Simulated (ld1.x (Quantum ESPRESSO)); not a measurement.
# Cobalt: generating and testing a PAW potential

Task: generate the file, and judge it by its errors in other configurations, its logarithmic derivatives, its ghosts and its cutoff.

Method: ld1.x (Quantum ESPRESSO) 7.5, PBEsol, scalar-relativistic.

## Step 1: The design

The settings as typed:

- element: cobalt (Co, Z = 27)
- type: PAW
- frozen core: [Ne]
- valence charge: 17
- reference configuration: 3s2 3p6 3d7 4s2 4p0
- partial waves: 3s (bound): rcut 1.05, rcutus 1.25 bohr; 4s (bound): rcut 1.05, rcutus 1.25 bohr; 3p (bound): rcut 1.15, rcutus 1.35 bohr; 4p (bound, empty): rcut 1.15, rcutus 1.35 bohr; 3d (bound): rcut 1.35, rcutus 1.75 bohr; 3d channel at 0.65 Ry: rcut 1.35, rcutus 1.75 bohr
- local potential: all-electron potential smoothed inside 0.95 bohr (lloc = -1)
- core correction: Bessel-smoothed model core inside 0.55 bohr
- augmentation charge: BESSEL, radius 0.75 bohr

The outer shells as boxes (Hund's rule for the drawing; the calculation is spin-unpolarised):

```
[Ne] core
3s [↑↓]
3p [↑↓][↑↓][↑↓]
3d [↑↓][↑↓][↑ ][↑ ][↑ ]
4s [↑↓]
4p [  ][  ][  ]
```

An earlier all-electron run gives the scale for the radii.

All-electron outer shells of the reference configuration (PBEsol, scalar-relativistic, ld1.x):

```csv
shell,level (eV),outermost node (bohr),outermost maximum (bohr)
2s,-898.08,0.08,0.21
2p,-769.45,–,0.17
3s,-102.14,0.31,0.66
3p,-65.51,0.28,0.68
3d,-8.23,–,0.66
4s,-5.49,0.96,2.32
4p,-1.25,1.05,3.21
```

## Step 2: The generation run

Co.in reads:

```
 &input
   title='Co', zed=27., rel=1, dft='PBESOL', iswitch=3,
   config='[Ar] 3d7 4s2 4p0',
   nld=3, rlderiv=1.90, eminld=-10.0, emaxld=5.0, deld=0.04
 /
 &inputp
   pseudotype=3, lpaw=.true., tm=.true., lloc=-1, rcloc=0.95,
   nlcc=.true., new_core_ps=.true., rcore=0.55,
   which_augfun='BESSEL', rmatch_augfun=0.75,
   file_pseudopw='Co.UPF', file_wfcaegen='ae.wfc', file_wfcncgen='nc.wfc', file_beta='beta', file_chi='chi', file_wfcusgen='us.wfc'
 /
6
3S  1  0   2.00   0.00  1.05  1.25  0.0
4S  2  0   2.00   0.00  1.05  1.25  0.0
3P  2  1   6.00   0.00  1.15  1.35  0.0
4P  3  1   0.00   0.00  1.15  1.35  0.0
3D  3  2   7.00   0.00  1.35  1.75  0.0
3D  3  2   0.00   0.65  1.35  1.75  0.0
 &test
   configts(1)='3s2 3p6 3d7 4s2 4p0'
 /
```

Started as:

```bash
$ ld1.x < Co.in > Co.out
```

Output in Co.out (without the banner and most projector matrices):

```text
     Program LD1 v.7.5
     --------------------------- All-electron run ----------------------------

     Co
     scalar relativistic calculation

     atomic number is 27.00
     dft =PBESOL   lsd =0 sic =0 latt =0  beta=0.20 tr2=1.0E-14
     Exchange-correlation= PBESOL
                           (   1   4  10   8   0   0   0)
     mesh =1193 r(mesh) =  99.89935 a.u. xmin = -7.00 dx = 0.01250
     1 Ry =  13.60569312 eV, c = 137.03599908

     n l     nl                  e(Ry)          e(Ha)          e(eV)
     1 0     1S 1( 2.00)      -557.5279      -278.7639     -7585.5535
     2 0     2S 1( 2.00)       -66.0073       -33.0036      -898.0745
     2 1     2P 1( 6.00)       -56.5538       -28.2769      -769.4538
     3 0     3S 1( 2.00)        -7.5070        -3.7535      -102.1374
     3 1     3P 1( 6.00)        -4.8149        -2.4075       -65.5103
     3 2     3D 1( 7.00)        -0.6049        -0.3024        -8.2295
     4 0     4S 1( 2.00)        -0.4034        -0.2017        -5.4889
     4 1     4P 1( 0.00)        -0.0917        -0.0458        -1.2473

     final scf error:  1.3E-15 reached in  29 iterations

     Etot =   -2783.805460 Ry,   -1391.902730 Ha,  -37875.602796 eV

     Ekin =    2819.428734 Ry,    1409.714367 Ha,   38360.282133 eV
     Encl =   -6671.587230 Ry,   -3335.793615 Ha,  -90771.568499 eV
     Eh   =    1184.439232 Ry,     592.219616 Ha,   16115.116720 eV
     Exc  =    -116.086195 Ry,     -58.043098 Ha,   -1579.433151 eV

     normalization and overlap integrals

     s(1S/1S) =  1.000000  <r> =   0.0562  <r2> =    0.0043  r(max) =   0.0366
     s(2S/2S) =  1.000000  <r> =   0.2557  <r2> =    0.0772  r(max) =   0.2131
     s(2P/2P) =  1.000000  <r> =   0.2251  <r2> =    0.0622  r(max) =   0.1723
     s(3S/3S) =  1.000000  <r> =   0.7743  <r2> =    0.6927  r(max) =   0.6648
     s(3P/3P) =  1.000000  <r> =   0.8165  <r2> =    0.7877  r(max) =   0.6816
     s(3D/3D) =  1.000000  <r> =   1.0715  <r2> =    1.5579  r(max) =   0.6648
     s(4S/4S) =  1.000000  <r> =   2.8807  <r2> =    9.6862  r(max) =   2.3202
     s(4P/4P) =  1.000000  <r> =   4.3669  <r2> =   23.2167  r(max) =   3.2113

     ------------------------ End of All-electron run ------------------------

     --------------------- Generating PAW atomic setup --------------------

      Generating local potential from pseudized AE potential:
      Matching radius rcloc =   0.9500

      Local pseudo, rcloc= 0.955 Estimated cut-off energy=    27.16 Ry

      Computing core charge for nlcc:

       r > 0.55 : true rho core
      Core charge pseudized with two Bessel functions
      Integrated core pseudo-charge :   2.77
      Wfc-us  3S rcutus= 1.258  Estimated cut-off energy=    34.05 Ry
      Wfc-us  4S rcutus= 1.258  Estimated cut-off energy=    69.16 Ry
      Wfc-us  3P rcutus= 1.355  Estimated cut-off energy=    45.89 Ry
      Wfc-us  4P rcutus= 1.355  Estimated cut-off energy=    85.78 Ry
      Wfc-us  3D rcutus= 1.740  Estimated cut-off energy=    38.68 Ry
      Wfc-us  3D rcutus= 1.740  Estimated cut-off energy=    67.74 Ry

     Required augmentation: BESSEL   radius:    0.750000
     Suggested rho cutoff for augmentation: 174.98 Ry

     Estimated PAW energy = -373.599374 Ryd

     The PAW screened D coefficients
    11.66689     5.27324     0.00000     0.00000     0.00000     0.00000
     5.27324     1.99597     0.00000     0.00000     0.00000     0.00000
     0.00000     0.00000    -1.13485     0.63303     0.00000     0.00000
     0.00000     0.00000     0.63303     0.13404     0.00000     0.00000
     0.00000     0.00000     0.00000     0.00000    -1.02344    -0.42809
     0.00000     0.00000     0.00000     0.00000    -0.42809    -1.00609

     The PAW descreened D coefficients (US)
     4.24996    -0.36790     0.00000     0.00000     0.00000     0.00000
    -0.36790    -0.75506     0.00000     0.00000     0.00000     0.00000
     0.00000     0.00000    10.47330    -0.79719     0.00000     0.00000
     0.00000     0.00000    -0.79719    -1.04870     0.00000     0.00000
     0.00000     0.00000     0.00000     0.00000    20.71465     7.59426
     0.00000     0.00000     0.00000     0.00000     7.59426    -1.23878

     ------------------- End of pseudopotential generation -------------------

     [... the all-electron block is printed once more ...]


     Computing logarithmic derivative in   1.91158
     Computing logarithmic derivative in   1.91158
     Computing the partial wave expansion
     R is outside the sphere for l=    0 j= 0.00
     R is outside the sphere for l=    0 j= 0.00
     R is outside the sphere for l=    1 j= 0.00
     R is outside the sphere for l=    1 j= 0.00
     R is outside the sphere for l=    2 j= 0.00
     R is outside the sphere for l=    2 j= 0.00

     ---------------------- Testing the pseudopotential ----------------------

     Co
     scalar relativistic calculation

     atomic number is 27.00   valence charge is 17.00
     dft = SLA  PW   PSX  PSC   lsd =0 sic =0 latt =0  beta=0.20 tr2=1.0E-14
     mesh =1193 r(mesh) =  99.89935 xmin = -7.00 dx = 0.01250

     n l     nl             e AE (Ry)        e PS (Ry)    De AE-PS (Ry)
     1 0     3S   1( 2.00)       -7.50696       -7.50692       -0.00005
     2 1     3P   1( 6.00)       -4.81492       -4.81488       -0.00004
     3 2     3D   1( 7.00)       -0.60486       -0.60482       -0.00003
     2 0     4S   1( 2.00)       -0.40343       -0.40342       -0.00001
     3 1     4P   1( 0.00)       -0.09167       -0.09167       -0.00000

     eps = 8.5E-15  iter =  7

     Etot =   -2783.805460 Ry,   -1391.902730 Ha,  -37875.602796 eV
     Etotps =  -373.599352 Ry,    -186.799676 Ha,   -5083.078129 eV

     Ekin =     327.818234 Ry,     163.909117 Ha,    4460.194291 eV
     Encl =    -836.465744 Ry,    -418.232872 Ha,  -11380.696223 eV
     Ehrt =     251.134506 Ry,     125.567253 Ha,    3416.859019 eV
     Ecxc =    -116.086347 Ry,     -58.043174 Ha,   -1579.435217 eV
     (Ecc =      -8.674191 Ry,      -4.337096 Ha,    -118.018383 eV)

     ---------------------- End of pseudopotential test ----------------------
```

Run time: 2.8 s. Hardware: 1 thread, shared host. This counts the later configuration tests of the new file too.

All-electron and pseudo partial waves u(r) = r·R(r), from the program's wave files:

```
r (bohr)    4s AE    4s PS
   0.088   0.0442  -0.1703
   0.175   0.1664  -0.3187
   0.262   0.0760  -0.4309
   0.350  -0.0795  -0.4968
   0.438  -0.2034  -0.5117
   0.525  -0.2659  -0.4801
   0.612  -0.2712  -0.4118
   0.700  -0.2330  -0.3178
   0.788  -0.1664  -0.2117
   0.875  -0.0850  -0.1052
   0.962   0.0025  -0.0040
   1.050   0.0911   0.0901
   1.138   0.1756   0.1757
   1.225   0.2529   0.2529
   1.312   0.3227   0.3227
   1.400   0.3851   0.3851
   1.487   0.4388   0.4388
   1.575   0.4853   0.4853
   1.662   0.5240   0.5240
   1.750   0.5563   0.5563
   1.838   0.5823   0.5823
   1.925   0.6025   0.6025
   2.012   0.6176   0.6176
   2.100   0.6285   0.6285
   2.188   0.6352   0.6352
   2.275   0.6383   0.6383
```

## Step 3: Transferability test

Co.test.in reads:

```
 &input
   title='Co', zed=27., rel=1, dft='PBESOL', iswitch=2,
   config='[Ar] 3d7 4s2 4p0'
 /
 &test
   file_pseudo='Co.UPF', nconf=8,
   configts(1)='3s2 3p6 3d7 4s2 4p0',
   configts(2)='3s2 3p6 3d7 4s1 4p0',
   configts(3)='3s2 3p6 3d7 4s0 4p0',
   configts(4)='3s2 3p6 3d6 4s0 4p0',
   configts(5)='3s2 3p5 3d7 4s2 4p0',
   configts(6)='3s2 3p6 3d8 4s1 4p0',
   configts(7)='3s2 3p6 3d5 4s0 4p0',
   configts(8)='3s2 3p6 3d7.5 4s1.5 4p0'
 /
```

Started as:

```bash
$ ld1.x < Co.test.in > Co.test.out
```

Co.test.out, the pseudopotential blocks, each with the warnings that came before it:

```text
     ---------------------- Testing the pseudopotential ----------------------

     Co
     scalar relativistic calculation

     atomic number is 27.00   valence charge is 17.00
     dft =SLA  PW   PSX  PSC   lsd =0 sic =0 latt =0  beta=0.20 tr2=1.0E-14
     mesh =1193 r(mesh) =  99.89935 xmin = -7.00 dx = 0.01250

     n l     nl             e AE (Ry)        e PS (Ry)    De AE-PS (Ry)
     1 0     3S   1( 2.00)       -7.50696       -7.50692       -0.00005
     2 1     3P   1( 6.00)       -4.81492       -4.81488       -0.00004
     3 2     3D   1( 7.00)       -0.60486       -0.60482       -0.00003
     2 0     4S   1( 2.00)       -0.40343       -0.40342       -0.00001
     3 1     4P   1( 0.00)       -0.09167       -0.09167       -0.00000

     eps = 2.8E-16  iter =  9

     Etot =   -2783.805460 Ry,   -1391.902730 Ha,  -37875.602796 eV
     Etotps =  -373.599350 Ry,    -186.799675 Ha,   -5083.078111 eV

     Ekin =     327.818238 Ry,     163.909119 Ha,    4460.194349 eV
     Encl =    -836.465747 Ry,    -418.232873 Ha,  -11380.696260 eV
     Ehrt =     251.134506 Ry,     125.567253 Ha,    3416.859019 eV
     Ecxc =    -116.086347 Ry,     -58.043174 Ha,   -1579.435218 eV
     (Ecc =      -8.674191 Ry,      -4.337096 Ha,    -118.018383 eV)

     ---------------------- End of pseudopotential test ----------------------

     ---------------------- Testing the pseudopotential ----------------------

     Co
     [...]
     n l     nl             e AE (Ry)        e PS (Ry)    De AE-PS (Ry)
     1 0     3S   1( 2.00)       -8.15564       -8.15495       -0.00069
     2 1     3P   1( 6.00)       -5.46461       -5.46436       -0.00025
     3 2     3D   1( 7.00)       -1.24860       -1.24910        0.00051
     2 0     4S   1( 1.00)       -0.93769       -0.93766       -0.00003
     3 1     4P   1( 0.00)       -0.54515       -0.54506       -0.00009

     eps = 9.8E-15  iter = 15

     Etot =   -2783.140642 Ry,   -1391.570321 Ha,  -37866.557492 eV
     Etotps =  -372.934487 Ry,    -186.467244 Ha,   -5074.032191 eV
     dEtot_ae =       0.664818 Ry
     dEtot_ps =       0.664863 Ry,   Delta E=      -0.000045 Ry

     [...]
     ---------------------- End of pseudopotential test ----------------------

     ---------------------- Testing the pseudopotential ----------------------

     Co
     [...]
     n l     nl             e AE (Ry)        e PS (Ry)    De AE-PS (Ry)
     1 0     3S   1( 2.00)       -8.90546       -8.90408       -0.00139
     2 1     3P   1( 6.00)       -6.21507       -6.21453       -0.00055
     3 2     3D   1( 7.00)       -1.98701       -1.98784        0.00083
     2 0     4S   1( 0.00)       -1.52376       -1.52377        0.00001
     3 1     4P   1( 0.00)       -1.06215       -1.06204       -0.00011

     eps = 9.0E-15  iter = 17

     Etot =   -2781.913433 Ry,   -1390.956717 Ha,  -37849.860468 eV
     Etotps =  -371.707182 Ry,    -185.853591 Ha,   -5057.333854 eV
     dEtot_ae =       1.892026 Ry
     dEtot_ps =       1.892168 Ry,   Delta E=      -0.000142 Ry

     [...]
     ---------------------- End of pseudopotential test ----------------------

     ---------------------- Testing the pseudopotential ----------------------

     Co
     [...]
     n l     nl             e AE (Ry)        e PS (Ry)    De AE-PS (Ry)
     1 0     3S   1( 2.00)      -10.32140      -10.31894       -0.00246
     2 1     3P   1( 6.00)       -7.61363       -7.60591       -0.00772  !
     3 2     3D   1( 6.00)       -3.31702       -3.29704       -0.01998  !
     2 0     4S   1( 0.00)       -2.36080       -2.35986       -0.00095
     3 1     4P   1( 0.00)       -1.80280       -1.80969        0.00690  !

     eps = 7.4E-15  iter = 19

     Etot =   -2779.279464 Ry,   -1389.639732 Ha,  -37814.023495 eV
     Etotps =  -369.081427 Ry,    -184.540713 Ha,   -5021.608631 eV
     dEtot_ae =       4.525995 Ry
     dEtot_ps =       4.517923 Ry,   Delta E=       0.008072 Ry

     [...]
     ---------------------- End of pseudopotential test ----------------------

     ---------------------- Testing the pseudopotential ----------------------

     Co
     [...]
     n l     nl             e AE (Ry)        e PS (Ry)    De AE-PS (Ry)
     1 0     3S   1( 2.00)       -8.72982       -8.73249        0.00267
     2 1     3P   1( 5.00)       -6.02283       -6.02339        0.00057
     3 2     3D   1( 7.00)       -1.73612       -1.73170       -0.00443
     2 0     4S   1( 2.00)       -1.07797       -1.07786       -0.00011
     3 1     4P   1( 0.00)       -0.63788       -0.63950        0.00163

     eps = 5.4E-15  iter = 26

     Etot =   -2778.410605 Ry,   -1389.205303 Ha,  -37802.202063 eV
     Etotps =  -368.201992 Ry,    -184.100996 Ha,   -5009.643315 eV
     dEtot_ae =       5.394854 Ry
     dEtot_ps =       5.397358 Ry,   Delta E=      -0.002504 Ry

     [...]
     ---------------------- End of pseudopotential test ----------------------

     ---------------------- Testing the pseudopotential ----------------------

     Co
     [...]
     n l     nl             e AE (Ry)        e PS (Ry)    De AE-PS (Ry)
     1 0     3S   1( 2.00)       -7.15404       -7.14412       -0.00993  !
     2 1     3P   1( 6.00)       -4.47189       -4.46780       -0.00408
     3 2     3D   1( 8.00)       -0.31287       -0.31979        0.00692  !
     2 0     4S   1( 1.00)       -0.32176       -0.32038       -0.00138
     3 1     4P   1( 0.00)       -0.05572       -0.05493       -0.00079

     eps = 3.8E-15  iter = 23

     Etot =   -2783.894692 Ry,   -1391.947346 Ha,  -37876.816865 eV
     Etotps =  -373.693291 Ry,    -186.846646 Ha,   -5084.356242 eV
     dEtot_ae =      -0.089232 Ry
     dEtot_ps =      -0.093941 Ry,   Delta E=       0.004708 Ry

     [...]
     ---------------------- End of pseudopotential test ----------------------

     BEWARE! Errors in PS-KS equations
     Warning: n=1, l=0 expected 0 nodes, found 1
     Warning: n=2, l=0 expected 1 nodes, found 3
     Warning: n=2, l=1 expected 0 nodes, found 1
     ---------------------- Testing the pseudopotential ----------------------

     Co
     [...]
     n l     nl             e AE (Ry)        e PS (Ry)    De AE-PS (Ry)
     1 0     3S   1( 2.00)      -11.93040      -14.34672        2.41633  !
     2 1     3P   1( 6.00)       -9.20118      -11.57100        2.36983  !
     3 2     3D   1( 5.00)       -4.84475       -4.84475        0.00000
     2 0     4S   1( 0.00)       -3.30232       -3.30232        0.00000
     3 1     4P   1( 0.00)       -2.65753       -2.65753        0.00000

     eps = 6.6E-27  iter =  6

     Etot =   -2775.213964 Ry,   -1387.606982 Ha,  -37758.709539 eV
     Etotps =  -203.937091 Ry,    -101.968545 Ha,   -2774.705476 eV
     dEtot_ae =       8.591496 Ry
     dEtot_ps =     169.662259 Ry,   Delta E=    -161.070763 Ry

     [...]
     ---------------------- End of pseudopotential test ----------------------

     ---------------------- Testing the pseudopotential ----------------------

     Co
     [...]
     n l     nl             e AE (Ry)        e PS (Ry)    De AE-PS (Ry)
     1 0     3S   1( 2.00)       -7.31635       -7.31228       -0.00408
     2 1     3P   1( 6.00)       -4.62977       -4.62865       -0.00112
     3 2     3D   1( 7.50)       -0.44612       -0.45073        0.00462
     2 0     4S   1( 1.50)       -0.36049       -0.36004       -0.00045
     3 1     4P   1( 0.00)       -0.07252       -0.07216       -0.00036

     eps = 4.7E-15  iter = 21

     Etot =   -2783.876374 Ry,   -1391.938187 Ha,  -37876.567637 eV
     Etotps =  -373.671587 Ry,    -186.835794 Ha,   -5084.060944 eV
     dEtot_ae =      -0.070914 Ry
     dEtot_ps =      -0.072237 Ry,   Delta E=       0.001322 Ry

     [...]
     ---------------------- End of pseudopotential test ----------------------
```

1 test gave no usable energy difference (3s2 3p6 3d5 4s0 4p0).

Excitation and ionisation energies from 3s2 3p6 3d7 4s2 4p0, with the error of the potential. The frozen-core shift comes from a second all-electron run, not shown, with the core orbitals held at their reference shape; it is that run's ΔE less the relaxed one.

```csv
valence configuration,charge,ΔE all-electron (eV),error AE − PS (meV),frozen-core shift (meV)
3s2 3p6 3d7 4s1 4p0,+1,9.045,-0.6,+1.0
3s2 3p6 3d7 4s0 4p0,+2,25.742,-1.9,+2.6
3s2 3p6 3d6 4s0 4p0,+3,61.579,+110,-0.5
3s2 3p5 3d7 4s2 4p0,+1,73.401,-34,+19
3s2 3p6 3d8 4s1 4p0,0,-1.214,+64,+3.1
3s2 3p6 3d7.5 4s1.5 4p0,0,-0.965,+18,+1.7
```

## Step 4: Scattering by logarithmic derivatives

Taken from the files of the generation run. The phase is arctan(r·u′/u) with u = r·R, unwrapped, with energies in Ry. A pole is an energy at which the radial function vanishes at the test radius. The pseudo phase is shifted by a multiple of π to meet the all-electron one at the reference energy. Levels narrower than the energy grid can be missing from the poles. Left out: p, where the overlap operator is not positive , so their phases aren't trusted. The last column is the largest difference on the grid between −1 and +1 Ry.

| channel | radius (bohr) | reference (Ry) | poles AE | poles PS | window around the reference with phases within 0.05 rad (Ry) | largest difference near zero (rad) |
| --- | --- | --- | --- | --- | --- | --- |
| s | 1.91 | -0.40 | -7.43 | -7.43 | the whole range | 0.000 |
| d | 1.91 | -0.60 | -0.17 | -0.17, 4.16 | below 2.1 | 0.005 |

Phases (rad) along the scan:

```
E (Ry)    d AE    d PS    s AE    s PS
-10.00   1.407   1.403   1.384   1.384
 -9.52   1.403   1.399   1.376   1.376
 -9.04   1.399   1.395   1.366   1.366
 -8.56   1.394   1.390   1.350   1.351
 -8.08   1.389   1.385   1.316   1.316
 -7.60   1.384   1.379   0.550   0.551
 -7.12   1.378   1.373  -1.720  -1.720
 -6.64   1.371   1.366  -1.761  -1.761
 -6.16   1.363   1.358  -1.782  -1.782
 -5.68   1.355   1.349  -1.799  -1.799
 -5.20   1.345   1.339  -1.815  -1.815
 -4.72   1.333   1.328  -1.833  -1.833
 -4.24   1.320   1.314  -1.852  -1.852
 -3.76   1.304   1.297  -1.876  -1.876
 -3.28   1.283   1.277  -1.904  -1.904
 -2.80   1.255   1.249  -1.940  -1.940
 -2.32   1.214   1.209  -1.986  -1.986
 -1.84   1.147   1.141  -2.050  -2.050
 -1.36   0.991   0.985  -2.143  -2.143
 -0.88   0.211   0.206  -2.288  -2.288
 -0.40  -1.393  -1.393  -2.532  -2.532
  0.08  -1.672  -1.673  -2.951  -2.950
  0.56  -1.784  -1.784  -3.507  -3.507
  1.04  -1.867  -1.868  -3.954  -3.954
  1.52  -1.952  -1.959  -4.219  -4.218
  2.00  -2.060  -2.095  -4.375  -4.375
  2.48  -2.220  -2.381  -4.475  -4.474
  2.96  -2.493  -3.259  -4.543  -4.543
  3.44  -2.971  -4.278  -4.594  -4.594
  3.92  -3.579  -4.622  -4.633  -4.633
  4.40  -4.014  -4.780  -4.665  -4.665
  4.88  -4.256  -4.886  -4.693  -4.692
```

## Step 5: Cutoff and ghost test in a Bessel basis

This step uses the generator's waves and projectors in a separate script. Basis: spherical Bessel functions vanishing at 20 bohr, q² up to the cutoff; potential fixed at the reference.

No cutoffs are read. The overlap operator is not positive in p (lowest eigenvalue -0.850), so the test is not defined there. The ghost test is not conclusive.

## Step 6: Results

| quantity | value |
| --- | --- |
| cutoffs | not determined |
| bound ghosts | not determined |
| largest test error (AE − PS) | +110 meV, for 3s2 3p6 3d6 4s0 4p0 (1 test unsolved) |
| largest phase difference near zero energy, channels read | 0.005 rad |
| lowest eigenvalue of the overlap (Bessel basis) | -0.850 (p) |

The overlap operator is not positive definite in p, so a plane-wave run would break down once the basis is large enough. The worst unpolarised test, 3s2 3p6 3d6 4s0 4p0, is off by 110 meV on 61.6 eV; by total energies transferability rates as fair for so large an energy. That test lies far up in energy; among those under 40 eV, nearer to bonding, the largest error is 64 meV. Freezing the core alone would shift it much less, so the error comes from the pseudisation. Of the tests 1 gave no usable energy difference, which is a warning in itself. No cutoffs are read. Ghosts could not be judged. Near zero energy the phases of the channels with partial waves that could be evaluated agree within 0.005 rad. All of this concerns the isolated atom, not yet a solid.
